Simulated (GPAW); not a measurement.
The system is MoI.

```
Mo I
1.0
     3.62326    0.00000    0.00000
     0.00000    3.62326    0.00000
     0.00000    0.00000    5.04208
Mo I
1 1
Direct
  0.50000 0.50000 0.50000
  0.00000 0.00000 0.50000
```

The cell was built by a generator and needn't be a form met in nature.

| Item | Value |
| --- | --- |
| Program | GPAW 26.7.0 |
| Task | relaxation of cell and atoms |
| Functional | PBE |
| Dispersion | D3(BJ) |
| Potentials or basis | GPAW PAW data sets (gpaw-data 1.2.1) |
| Cutoff | 600 eV |
| Basis | pw |
| k mesh | 7 × 7 × 5 |
| Occupations | fermi-dirac, width 0.05 eV |
| Spin | no spin polarisation |

At the start: pressure 9.7 GPa; volume 33.10 Å³/atom.

Where does the relaxation end?

Over 21 steps the energy falls by 941.2 meV/atom and the volume is 22.97 Å³/atom (-30.6 %); space group P4/mmm (No. 123, to 0.05 Å).

The path:
```csv
step,energy change (eV),largest force (eV/Å),pressure (GPa),volume (Å³)
1,0.0000,0.0000,9.71,66.19
2,-0.2840,0.0000,3.72,69.10
3,-0.4268,0.0000,-1.31,71.79
4,-0.4632,0.0000,-2.82,72.02
5,-0.5606,0.0000,-5.74,70.77
6,-0.7404,0.0000,-9.24,67.20
7,-0.9317,0.0000,-11.65,63.57
8,-1.1437,0.0000,-12.78,59.93
9,-1.2240,0.0000,-12.04,55.98
10,-1.3222,0.0000,-6.40,52.19
11,-1.3707,0.0000,-11.36,53.86
12,-1.4633,0.0000,-9.78,52.39
13,-1.5820,0.0000,48.41,47.75
14,-1.5263,0.0000,-9.39,51.48
15,-1.5691,0.0000,-8.98,50.81
16,-1.5360,0.0000,6.10,42.92
17,-1.5668,0.0000,0.79,44.97
18,-1.5899,0.0000,1.22,45.01
19,-1.8820,0.0000,0.16,45.83
20,-1.8821,0.0000,0.04,45.95
21,-1.8824,0.0000,-0.02,45.94
```

Final structure:
```xyz
2
Lattice="3.8484 0.0000 0.0000 0.0000 3.8484 0.0000 0.0000 0.0000 3.1022" Properties=species:S:1:pos:R:3 pbc="T T T"
Mo    1.9242    1.9242    1.5511
I     0.0000    0.0000    1.5511
```

Caveat: the real-space grid changes only in steps as the cell moves; the volume moved by over 15 % at a fixed basis, so the end points are rough; an odd number of electrons without spin polarisation forces a metal; a magnetic or distorted state may lie lower.

Cost: the PBE+D3(BJ) cell relaxation behind this (2 atoms in its input) took 3.6 min of wall time on one thread of Intel Xeon 6975P-C (Granite Rapids). The host was shared with other jobs, which can slow a run.
